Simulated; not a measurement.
# Na3Sb3Au: a trial structure relaxed, part 2 of 3

Aim: relax a trial structure of Na3Sb3Au and see where it ends.

DFT PBE, scalar-relativistic, plane waves, PAW. The steps go on from the part before.

## 3. Rough relaxation on the coarse mesh

Input file input.yaml:

```yaml
crystal:
  lattice:
    - [5.58628688, 0.0, 0.0]
    - [0.0, 5.58628688, 0.0]
    - [0.0, 0.0, 5.58628688]
  atoms:
    - { symbol: Na, position: [0.5, 0.5, 0.0] }
    - { symbol: Na, position: [0.0, 0.5, 0.5] }
    - { symbol: Na, position: [0.5, 0.0, 0.5] }
    - { symbol: Sb, position: [0.5, 0.0, 0.0] }
    - { symbol: Sb, position: [0.0, 0.5, 0.0] }
    - { symbol: Sb, position: [0.0, 0.0, 0.5] }
    - { symbol: Au, position: [0.5, 0.5, 0.5] }
basis:
  ecutwfc: 420
kpoints:
  mp_grid: { grid: [4, 4, 4] }
hamiltonian:
  xc: pbe
scf:
  occupations: { method: gaussian, width: 0.1 }
  lower_state_search: "off"
output:
  forces: true
  stress: true
  eigenvalues: true
relax:
  adjacent_minimum: "off"
  f_tol: 0.04
  max_steps: 70
  cell: { stress_tol: 0.4 }
```

Command:

```bash
$ dft run input.yaml --threads 1 --pin off --max-ram 2048MiB --backend cpu --events-out ev --progress --plain --runs-dir out
```

The program printed:

```text
Warning: RAYON_NUM_THREADS=1 ignored (pool sized by the plan → 1); use --threads N
Engine: dft, x86_64-unknown-linux-gnu
Pseudopotentials: kind: paw
Pseudopotential: Na, paw, valence charge 9, recommended cutoff 420 eV (normal), Na.paw
Pseudopotential: Sb, paw, valence charge 15, recommended cutoff 420 eV (normal), Sb.paw
Pseudopotential: Au, paw, valence charge 19, recommended cutoff 420 eV (normal), Au.paw
Functional definition: PBE
  parameter kappa = 0.804
  parameter beta = 0.06672455060314922
  exchange = pbe_x(kappa = kappa, mu = beta*pi^2/3)
  correlation = pbe_c(beta = beta)
Crystal: 7 atoms, lattice volume = 174.329 Å³
Basis set: ecut = 420 eV, 3407 PW (Γ), exchange–correlation on 80×80×80 points (8 copies of the dense FFT grid, shifted against one another)
Bands: 55, of which v1, the nominal top of the filled ones, is band 46 counted from 1 (45 counted from 0)
Symmetry: 48 space group operations
Space group: Pm-3m (ITA 221), of the structure as read, at distance tolerance 5.6e-5 Å
k-points: 10 of 64
Non-local potential: Na, projectors of the file, l = 0: 3, l = 1: 2, l = 2: 1
Non-local potential: Sb, projectors of the file, l = 0: 2, l = 1: 2, l = 2: 2, l = 3: 2
Non-local potential: Au, projectors of the file, l = 0: 3, l = 1: 2, l = 2: 2, l = 3: 1
PAW form: soft (Blöchl's): semilocal exchange-correlation on the pseudo side does not see the compensation charge
PAW one-centre angular grid: Na, 110 points (default); XC on 64 Gauss nodes
PAW one-centre angular grid: Sb, 590 points (default); XC on 64 Gauss nodes
PAW one-centre angular grid: Au, 590 points (default); XC on 64 Gauss nodes
Initial density: superposition of atomic densities (neutral atoms: chi_scale 0, normalization atom), corrected by the library's trained network
Initial wavefunctions: pseudopotential atomic-orbital guess
Functional: x = pbe(κ = 0.804, μ = 0.2195149727645171), c = pbe(β = 0.06672455060314922)
SCF iter   1: F=—  HF=-37058.821875 eV  |F-HF|=—  |Δ(HF+E_count)|=         —  Δρ=3.54e-3  dr2=7.43e-2  ethr=1.77e-3  ⟨swp⟩=7.9  Hψ=2121  notcnv=0  defer=5
preconditioner: auto → Resta (q_TF=auto, 2.448 Å⁻¹)  ε∞=5.3  [insulator: Δε(μ)=0.134 eV  Ē_g=7.281 eV  σ=0.100 eV  W_gap=0.55  n_scr=32 (ndim 8)  ℏωp=15.1 eV  f_vac=0.005  D(μ)=4.81/eV (n_scr^D=26)  ε∞_Penn≈5.3]
SCF iter   2: F=—  HF=-37058.808937 eV  |F-HF|=—  |Δ(HF+E_count)|=   1.29e-2  Δρ=1.71e-3  dr2=1.15e-2  ethr=8.17e-5  ⟨swp⟩=2.0  Hψ=712  notcnv=0  defer=9
preconditioner: auto → Kerker (q_TF=auto, 2.448 Å⁻¹)  [metal: Δε(μ)=0.046 eV  Ē_g=7.207 eV  σ=0.100 eV  W_gap=0.25  n_scr=32 (ndim 8)  ℏωp=15.1 eV  f_vac=0.005  D(μ)=4.92/eV (n_scr^D=32)]
SCF iter   3: F=—  HF=-37058.807050 eV  |F-HF|=—  |Δ(HF+E_count)|=   1.89e-3  Δρ=6.49e-4  dr2=1.91e-3  ethr=1.26e-5  ⟨swp⟩=2.0  Hψ=555  notcnv=0  defer=9
SCF iter   4: F=—  HF=-37058.806834 eV  |F-HF|=—  |Δ(HF+E_count)|=   2.16e-4  Δρ=2.03e-4  dr2=1.16e-4  ethr=2.10e-6  ⟨swp⟩=2.0  Hψ=632  notcnv=0  defer=9
SCF iter   5: F=—  HF=-37058.806857 eV  |F-HF|=—  |Δ(HF+E_count)|=   2.28e-5  Δρ=6.86e-5  dr2=1.95e-5  ethr=1.28e-7  ⟨swp⟩=2.1  Hψ=694  notcnv=0  defer=9
SCF iter   6: F=—  HF=-37058.807386 eV  |F-HF|=—  |Δ(HF+E_count)|=   5.29e-4  Δρ=3.64e-5  dr2=3.35e-6  ethr=2.14e-8  ⟨swp⟩=2.0  Hψ=937  notcnv=0  defer=9
SCF iter   7: F=—  HF=-37058.807387 eV  |F-HF|=—  |Δ(HF+E_count)|=   8.84e-7  Δρ=1.33e-5  dr2=4.93e-7  ethr=3.68e-9  ⟨swp⟩=2.1  Hψ=929  notcnv=0  defer=9
SCF iter   8: F=-37058.807387 eV  HF=-37058.807387 eV  |F-HF|=1.41e-8  |Δ(HF+E_count)|=   2.14e-7  Δρ=3.45e-6  dr2=3.42e-8  ethr=1.10e-10  ⟨swp⟩=11.4  Hψ=2377  notcnv=0
SCF 1 converged in 8 iterations: F = -37058.807387 eV  dr2 = 3.42e-8
relax step   1: F+E_penalty+E_count = -37058.80738731 eV  Δ(F+E_penalty+E_count) = +0.000e0 eV  max|allowed force component| = 1.488e-28 eV/Å  Δτ_max = 0.0000 Å  P = +7.510 GPa  Ω = 174.329 Å³  (8 SCF iters, dr2 threshold 1.00e-7 eV, accepted)
Crystal: 7 atoms, lattice volume = 201.088 Å³
Basis set: ecut = 420 eV, 3887 PW (Γ), exchange–correlation on 80×80×80 points (8 copies of the dense FFT grid, shifted against one another)
Initial density: handed on by an earlier stage of this run
Initial wavefunctions: those handed on with the density
iter 1 solved again at ethr=3.76e-4 eV; its pass at ethr=3.10e-3 eV (dr2=3.42e-1 eV) is discarded
SCF iter   1: F=—  HF=-37059.613668 eV  |F-HF|=—  |Δ(HF+E_count)|=         —  Δρ=8.45e-3  dr2=3.42e-1  ethr=3.76e-4  ⟨swp⟩=1.9  Hψ=2731  notcnv=0
preconditioner: auto → LDOS  [metal: Δε(μ)=0.091 eV  Ē_g=6.883 eV  σ=0.100 eV  W_gap=0.46  n_scr=32 (ndim 8)  ℏωp=14.1 eV  f_vac=0.014  D(μ)=3.72/eV (n_scr^D=18)  β→1.0]
SCF iter   2: F=—  HF=-37059.558589 eV  |F-HF|=—  |Δ(HF+E_count)|=   5.51e-2  Δρ=9.25e-3  dr2=1.59e-1  ethr=3.76e-4  ⟨swp⟩=3.0  Hψ=1133  notcnv=0
preconditioner: auto → Kerker (q_TF=auto, 2.391 Å⁻¹)  [metal: Δε(μ)=0.104 eV  Ē_g=6.640 eV  σ=0.100 eV  W_gap=0.44  n_scr=32 (ndim 8)  ℏωp=14.1 eV  f_vac=0.010  D(μ)=5.29/eV (n_scr^D=32)  β→0.5]
SCF iter   3: F=—  HF=-37059.518089 eV  |F-HF|=—  |Δ(HF+E_count)|=   4.05e-2  Δρ=1.85e-3  dr2=1.63e-2  ethr=1.74e-4  ⟨swp⟩=2.0  Hψ=1133  notcnv=0  defer=13
SCF iter   4: F=—  HF=-37059.513411 eV  |F-HF|=—  |Δ(HF+E_count)|=   4.68e-3  Δρ=4.87e-4  dr2=5.87e-4  ethr=1.79e-5  ⟨swp⟩=2.0  Hψ=616  notcnv=0  defer=13
SCF iter   5: F=—  HF=-37059.514052 eV  |F-HF|=—  |Δ(HF+E_count)|=   6.41e-4  Δρ=1.70e-4  dr2=9.05e-5  ethr=6.46e-7  ⟨swp⟩=2.0  Hψ=956  notcnv=0  defer=13
SCF iter   6: F=—  HF=-37059.514047 eV  |F-HF|=—  |Δ(HF+E_count)|=   4.62e-6  Δρ=6.71e-5  dr2=1.73e-5  ethr=9.95e-8  ⟨swp⟩=2.0  Hψ=882  notcnv=0  defer=13
SCF iter   7: F=—  HF=-37059.514050 eV  |F-HF|=—  |Δ(HF+E_count)|=   2.83e-6  Δρ=2.01e-5  dr2=1.89e-6  ethr=1.90e-8  ⟨swp⟩=2.0  Hψ=628  notcnv=0  defer=13
SCF iter   8: F=-37059.514050 eV  HF=-37059.514050 eV  |F-HF|=9.92e-9  |Δ(HF+E_count)|=   6.01e-8  Δρ=5.49e-6  dr2=1.05e-7  ethr=7.69e-10  ⟨swp⟩=9.6  Hψ=2148  notcnv=0
SCF 2 converged in 8 iterations: F = -37059.514050 eV  dr2 = 1.05e-7
relax step   2: F+E_penalty+E_count = -37059.51404976 eV  Δ(F+E_penalty+E_count) = -7.067e-1 eV  max|allowed force component| = 1.804e-28 eV/Å  Δτ_max = 0.0000 Å  P = +1.685 GPa  Ω = 201.088 Å³  energy of the carried Pulay correction = -3.649e-3 eV  (8 SCF iters, dr2 threshold 7.00e-7 eV, accepted)
Crystal: 7 atoms, lattice volume = 210.413 Å³
Basis set: ecut = 420 eV, 4067 PW (Γ), exchange–correlation on 80×80×80 points (8 copies of the dense FFT grid, shifted against one another)
iter 1 solved again at ethr=3.91e-5 eV; its pass at ethr=3.10e-3 eV (dr2=3.56e-2 eV) is discarded
SCF iter   1: F=—  HF=-37059.582360 eV  |F-HF|=—  |Δ(HF+E_count)|=         —  Δρ=2.67e-3  dr2=3.59e-2  ethr=3.91e-5  ⟨swp⟩=1.9  Hψ=2804  notcnv=0
preconditioner: auto → LDOS  [insulator: Δε(μ)=0.126 eV  Ē_g=6.639 eV  σ=0.100 eV  W_gap=0.52  n_scr=56 (ndim 8)  ℏωp=13.8 eV  f_vac=0.014  D(μ)=5.04/eV (n_scr^D=26)  ε∞_Penn≈5.3  β→1.0]
SCF iter   2: F=—  HF=-37059.575293 eV  |F-HF|=—  |Δ(HF+E_count)|=   7.07e-3  Δρ=2.63e-3  dr2=1.14e-2  ethr=3.91e-5  ⟨swp⟩=2.1  Hψ=1004  notcnv=0
SCF iter   3: F=—  HF=-37059.572877 eV  |F-HF|=—  |Δ(HF+E_count)|=   2.42e-3  Δρ=8.71e-4  dr2=3.56e-3  ethr=1.25e-5  ⟨swp⟩=2.0  Hψ=1064  notcnv=0
SCF iter   4: F=—  HF=-37059.572270 eV  |F-HF|=—  |Δ(HF+E_count)|=   6.07e-4  Δρ=3.48e-4  dr2=6.01e-4  ethr=3.92e-6  ⟨swp⟩=2.0  Hψ=625  notcnv=0
SCF iter   5: F=—  HF=-37059.572914 eV  |F-HF|=—  |Δ(HF+E_count)|=   6.44e-4  Δρ=9.13e-5  dr2=4.85e-5  ethr=6.60e-7  ⟨swp⟩=2.0  Hψ=736  notcnv=0
SCF iter   6: F=—  HF=-37059.572905 eV  |F-HF|=—  |Δ(HF+E_count)|=   8.87e-6  Δρ=1.86e-5  dr2=1.27e-6  ethr=5.33e-8  ⟨swp⟩=2.0  Hψ=620  notcnv=0
SCF iter   7: F=-37059.572905 eV  HF=-37059.572905 eV  |F-HF|=7.90e-9  |Δ(HF+E_count)|=   3.92e-7  Δρ=5.44e-6  dr2=6.97e-8  ethr=7.69e-10  ⟨swp⟩=9.1  Hψ=2210  notcnv=0
SCF 3 converged in 7 iterations: F = -37059.572905 eV  dr2 = 6.97e-8
relax step   3: F+E_penalty+E_count = -37059.57290512 eV  Δ(F+E_penalty+E_count) = -5.886e-2 eV  max|allowed force component| = 3.629e-29 eV/Å  Δτ_max = 0.0000 Å  P = +0.423 GPa  Ω = 210.413 Å³  energy of the carried Pulay correction = -4.803e-3 eV  (7 SCF iters, dr2 threshold 7.00e-7 eV, accepted)
Crystal: 7 atoms, lattice volume = 213.734 Å³
Basis set: ecut = 420 eV, 4139 PW (Γ), exchange–correlation on 80×80×80 points (8 copies of the dense FFT grid, shifted against one another)
iter 1 solved again at ethr=4.41e-6 eV; its pass at ethr=3.10e-3 eV (dr2=4.02e-3 eV) is discarded
SCF iter   1: F=—  HF=-37059.577610 eV  |F-HF|=—  |Δ(HF+E_count)|=         —  Δρ=9.20e-4  dr2=4.33e-3  ethr=4.41e-6  ⟨swp⟩=2.3  Hψ=2828  notcnv=0
preconditioner: auto → LDOS  [insulator: Δε(μ)=0.118 eV  Ē_g=6.555 eV  σ=0.100 eV  W_gap=0.51  n_scr=56 (ndim 8)  ℏωp=13.7 eV  f_vac=0.014  D(μ)=5.32/eV (n_scr^D=32)  ε∞_Penn≈5.4  β→1.0]
SCF iter   2: F=—  HF=-37059.576752 eV  |F-HF|=—  |Δ(HF+E_count)|=   8.58e-4  Δρ=8.97e-4  dr2=1.33e-3  ethr=4.41e-6  ⟨swp⟩=2.0  Hψ=995  notcnv=0
SCF iter   3: F=—  HF=-37059.576479 eV  |F-HF|=—  |Δ(HF+E_count)|=   2.73e-4  Δρ=3.00e-4  dr2=4.33e-4  ethr=1.47e-6  ⟨swp⟩=2.0  Hψ=1001  notcnv=0
SCF iter   4: F=—  HF=-37059.577204 eV  |F-HF|=—  |Δ(HF+E_count)|=   7.25e-4  Δρ=1.24e-4  dr2=8.00e-5  ethr=4.75e-7  ⟨swp⟩=2.0  Hψ=647  notcnv=0
SCF iter   5: F=—  HF=-37059.577186 eV  |F-HF|=—  |Δ(HF+E_count)|=   1.84e-5  Δρ=3.36e-5  dr2=6.60e-6  ethr=8.79e-8  ⟨swp⟩=2.0  Hψ=770  notcnv=0
SCF iter   6: F=-37059.577185 eV  HF=-37059.577185 eV  |F-HF|=8.58e-9  |Δ(HF+E_count)|=   1.23e-6  Δρ=6.99e-6  dr2=1.65e-7  ethr=4.91e-10  ⟨swp⟩=5.1  Hψ=2199  notcnv=0
SCF 4 converged in 6 iterations: F = -37059.577185 eV  dr2 = 1.65e-7
relax step   4: F+E_penalty+E_count = -37059.57718455 eV  Δ(F+E_penalty+E_count) = -4.279e-3 eV  max|allowed force component| = 4.929e-29 eV/Å  Δτ_max = 0.0000 Å  P = +0.033 GPa  Ω = 213.734 Å³  energy of the carried Pulay correction = -5.200e-3 eV  (6 SCF iters, dr2 threshold 4.47e-7 eV, accepted)
Initial wavefunctions: pseudopotential atomic-orbital guess (no wavefunctions were taken with the density)
iter 1 solved again at ethr=2.90e-7 eV; its pass at ethr=3.10e-3 eV (dr2=2.64e-4 eV) is discarded
SCF iter   1: F=—  HF=-37059.554195 eV  |F-HF|=—  |Δ(HF+E_count)|=         —  Δρ=9.75e-4  dr2=6.32e-5  ethr=2.90e-7  ⟨swp⟩=3.2  Hψ=3399  notcnv=0
preconditioner: auto → LDOS  [metal: Δε(μ)=0.108 eV  Ē_g=6.538 eV  σ=0.100 eV  W_gap=0.47  n_scr=56 (ndim 8)  ℏωp=13.7 eV  f_vac=0.014  D(μ)=5.42/eV (n_scr^D=32)  β→1.0]
SCF iter   2: F=—  HF=-37059.583892 eV  |F-HF|=—  |Δ(HF+E_count)|=   2.97e-2  Δρ=8.19e-5  dr2=1.66e-5  ethr=6.94e-8  ⟨swp⟩=2.6  Hψ=989  notcnv=0
SCF iter   3: F=—  HF=-37059.583874 eV  |F-HF|=—  |Δ(HF+E_count)|=   1.73e-5  Δρ=4.91e-5  dr2=3.91e-6  ethr=1.83e-8  ⟨swp⟩=2.0  Hψ=1006  notcnv=0
SCF iter   4: F=—  HF=-37059.583878 eV  |F-HF|=—  |Δ(HF+E_count)|=   3.96e-6  Δρ=1.19e-5  dr2=4.26e-7  ethr=4.29e-9  ⟨swp⟩=2.0  Hψ=996  notcnv=0
SCF iter   5: F=—  HF=-37059.583879 eV  |F-HF|=—  |Δ(HF+E_count)|=   7.22e-7  Δρ=8.31e-6  dr2=1.29e-7  ethr=4.68e-10  ⟨swp⟩=2.0  Hψ=984  notcnv=0
SCF iter   6: F=—  HF=-37059.583879 eV  |F-HF|=—  |Δ(HF+E_count)|=   3.61e-9  Δρ=1.74e-6  dr2=1.07e-8  ethr=1.42e-10  ⟨swp⟩=2.0  Hψ=964  notcnv=0
SCF iter   7: F=-37059.583879 eV  HF=-37059.583879 eV  |F-HF|=3.57e-10  |Δ(HF+E_count)|=   6.02e-9  Δρ=4.61e-7  dr2=7.64e-10  ethr=4.92e-12  ⟨swp⟩=6.7  Hψ=1905  notcnv=0
SCF 5 converged in 7 iterations: F = -37059.583879 eV  dr2 = 7.64e-10
relax step   5: F+E_penalty+E_count = -37059.58387898 eV  Δ(F+E_penalty+E_count) = -6.694e-3 eV  max|allowed force component| = 3.208e-29 eV/Å  Δτ_max = 0.0000 Å  P = +0.098 GPa  Ω = 213.734 Å³  stress off target by 9.84e-2 GPa  SCF on the basis re-selected at this cell (its energy is not comparable with the rows above)  (7 SCF iters)
basis re-selected at this cell: Δ(F+E_penalty+E_count) = -6.694e-3 eV, ΔP = +0.065 GPa vs the last step (what re-selecting the basis moved, of the pressure what is left beyond the Pulay correction that the steps carried, after the strain that the cell walked since its last selection, with what the two solves' SCF thresholds leave and, on support functions, any second-order correction that the steps lacked; it is no measure of the basis error at this ecutwfc). This SCF's stress stands 9.84e-2 GPa from its target on what of the cell is left free (relax.cell.stress_tol is 4.00e-1 GPa) and its largest allowed force component is 3.21e-29 eV/Å (relax.f_tol is 4.00e-2 eV/Å): within both
SCF converged after 7 iterations
Free energy (F): -37059.583879 eV
Harris-Foulkes:  -37059.583879 eV  (|F-HF|=3.57e-10)
Internal energy: -37059.556744 eV  (E = F + TS)
E sigma→0 (E₀):  -37059.570311 eV
Entropy (-TS):   -0.027135 eV (-3.876 meV/atom)
Fermi energy:    5.613483 eV
--- Per-component energies (eV) ---
  E_band       = -1713.448333
  E_kinetic    = 1585.855802
  E_local      = -12322.176674  (includes V_loc(G=0)·N_el)
  E_nonlocal   = 1503.862548
  E_hartree    = 5094.267142
  E_xc         = -755.991199
  E_vxc        = -707.987509  (∫ρ·V_xc dr)
  E_paw        = -24220.176335  (= ΣΔE_a)
  E_vpaw       = -1961.537155  (= ΣTr[D̂ρ^β])
  E_aug_tail   = 0.001306  (compensation charges beyond the density's cutoff)
  E_ewald      = -7945.199333
  E_smearing   = -0.027135  (= −TS)
  E_closure    = -0.000000  (closes the sum)
  Σ components = -37059.583879   (vs F -37059.583879, Δ=0.00e0)
--- Forces (eV/Å), atoms counted from 1 ---
  atom   1  Na     0.00000000     0.00000000    -0.00000000
  atom   2  Na     0.00000000    -0.00000000     0.00000000
  atom   3  Na     0.00000000     0.00000000     0.00000000
  atom   4  Sb     0.00000000    -0.00000000    -0.00000000
  atom   5  Sb     0.00000000     0.00000000     0.00000000
  atom   6  Sb     0.00000000     0.00000000    -0.00000000
  atom   7  Au    -0.00000000     0.00000000     0.00000000
  max |Σ_I F_I| component: 2.62e-29 eV/Å
--- Stress (GPa, compression-positive) ---
        0.098438      -0.000000      -0.000000
       -0.000000       0.098438      -0.000000
        0.000000      -0.000000       0.098438
  P = ⅓ Tr σ = 0.0984 GPa (0.984 kbar)
--- Band table (eV; the first three rows and the last of 10) ---
  k-point 0: bands = ["-98.2179", "-49.6787", "-49.6787", "-49.6787", "-45.7477", "-45.7474", "-45.7474", "-23.2076", "-23.2045", "-23.2045", "-23.1713", "-23.1713", "-23.1713", "-23.1641", "-23.1641", "-23.1641", "-23.0978", "-23.0978", "-23.0941", "-23.0795", "-23.0795", "-23.0795", "-17.6968", "-17.6968", "-17.6968", "-17.6952", "-17.6952", "-17.6952", "-17.6555", "-17.6555", "-17.6555", "-3.6499", "-2.4382", "-2.4382", "3.0180", "3.0180", "3.1290", "3.1290", "3.1290", "3.4781", "3.4781", "3.4781", "3.6033", "5.3367", "5.3367", "5.3367", "6.5597", "6.5597", "6.5597", "10.0461", "10.3486", "10.3486", "10.4920", "10.4920", "10.4920"]
  k-point 1: bands = ["-98.2179", "-49.6787", "-49.6787", "-49.6787", "-45.7476", "-45.7474", "-45.7474", "-23.2073", "-23.2049", "-23.2046", "-23.1713", "-23.1703", "-23.1703", "-23.1651", "-23.1651", "-23.1641", "-23.0982", "-23.0975", "-23.0949", "-23.0795", "-23.0795", "-23.0795", "-17.6965", "-17.6965", "-17.6958", "-17.6953", "-17.6953", "-17.6944", "-17.6565", "-17.6556", "-17.6556", "-3.5072", "-2.6221", "-2.4116", "2.9365", "2.9535", "3.0120", "3.0120", "3.0438", "3.1306", "3.7917", "3.7917", "4.5559", "5.1453", "5.1453", "5.1900", "6.1424", "6.3569", "6.3569", "9.0713", "9.7430", "9.7430", "10.6635", "10.6687", "11.1442"]
  k-point 2: bands = ["-98.2179", "-49.6787", "-49.6787", "-49.6787", "-45.7476", "-45.7474", "-45.7474", "-23.2069", "-23.2055", "-23.2047", "-23.1713", "-23.1677", "-23.1677", "-23.1677", "-23.1677", "-23.1641", "-23.0986", "-23.0966", "-23.0962", "-23.0795", "-23.0795", "-23.0795", "-17.6959", "-17.6959", "-17.6958", "-17.6958", "-17.6948", "-17.6936", "-17.6575", "-17.6556", "-17.6556", "-3.2485", "-2.9219", "-2.3845", "2.7798", "2.8856", "2.9446", "2.9446", "3.0700", "3.1323", "4.3332", "4.3332", "4.5837", "4.5837", "5.0675", "5.1640", "5.9484", "6.3226", "6.3226", "8.0653", "9.3143", "9.3143", "10.9657", "11.4622", "11.9510"]
  k-point 9: bands = ["-98.2179", "-49.6788", "-49.6788", "-49.6788", "-45.7474", "-45.7474", "-45.7474", "-23.2061", "-23.2061", "-23.2061", "-23.1683", "-23.1683", "-23.1683", "-23.1673", "-23.1673", "-23.1673", "-23.0981", "-23.0981", "-23.0981", "-23.0809", "-23.0789", "-23.0789", "-17.7003", "-17.7003", "-17.7003", "-17.6878", "-17.6878", "-17.6878", "-17.6637", "-17.6541", "-17.6541", "-2.7721", "-2.7721", "-2.7721", "2.9749", "3.0833", "3.0833", "3.0833", "3.0837", "3.0837", "3.1827", "3.1827", "3.1827", "3.4887", "6.3870", "6.3870", "6.3870", "6.8713", "6.8713", "10.6070", "10.6070", "10.6070", "11.1619", "11.1619", "11.1619"]
--- Relaxed structure (4 steps of the walk, 4 accepted, 1 SCFs on fresh bases) ---
  F+E_penalty+E_count = -37059.58387898 eV   max|allowed force component| = 3.208e-29 eV/Å   (the final SCF, on the basis selected at the relaxed cell)
  cell:  # Å, volume = 213.7342 Å³
    - [5.97894694848099, 1.0271626370065257e-33, 7.703719777548943e-34]
    - [5.1358131850326295e-34, 5.97894694848099, -5.135813185032629e-34]
    - [0.0, -5.135813185032629e-34, 5.97894694848099]
  atoms:
    - { symbol: Na, position: [0.5, 0.5, 6.570457486819645e-47] }
    - { symbol: Na, position: [-8.137606346935103e-46, 0.5, 0.5] }
    - { symbol: Na, position: [0.5, -5.669254681870758e-46, 0.5] }
    - { symbol: Sb, position: [0.5, -4.493452030606999e-46, -2.836337910349838e-47] }
    - { symbol: Sb, position: [-8.137606346935103e-46, 0.5, -8.062127471522099e-47] }
    - { symbol: Sb, position: [-1.3049971467638101e-45, -4.911312065382813e-46, 0.5] }
    - { symbol: Au, position: [0.5, 0.5, 0.5] }
```

Run time: 46 s. Hardware: 1 thread of Intel Xeon Platinum 8259CL at 2.50GHz (Skylake/Cascade Lake), shared host; peak memory 0.55 GiB.

The steps of the relaxation:

```
step  E - E(step 1) (eV/cell)  largest force component (eV/Å)  pressure (GPa)  volume (Å³)
   1                   0.0000                          0.0000            7.51       174.33
   2                  -0.7067                          0.0000            1.68       201.09
   3                  -0.7655                          0.0000            0.42       210.41
   4                  -0.7698                          0.0000            0.03       213.73
   5                  -0.7765                          0.0000            0.10       213.73
```

Step 1 is the start. Step 5 repeats the geometry before it on a plane-wave basis chosen anew for that cell, so its energy need not be comparable with the rows above.

|  | before | after | change |
| --- | --- | --- | --- |
| a (Å) | 5.586 | 5.979 | +7.0 % |
| b (Å) | 5.586 | 5.979 | +7.0 % |
| c (Å) | 5.586 | 5.979 | +7.0 % |
| volume (Å³/atom) | 24.90 | 30.53 | +22.6 % |
| shortest distance (Å) | 2.793 | 2.989 | +7.0 % |
| space group (0.01 Å) | Pm-3m | Pm-3m | same |

Forces and stress were held to the start's 48 operations: a distortion of lower symmetry was not tested.

[end of part 2 of 3]
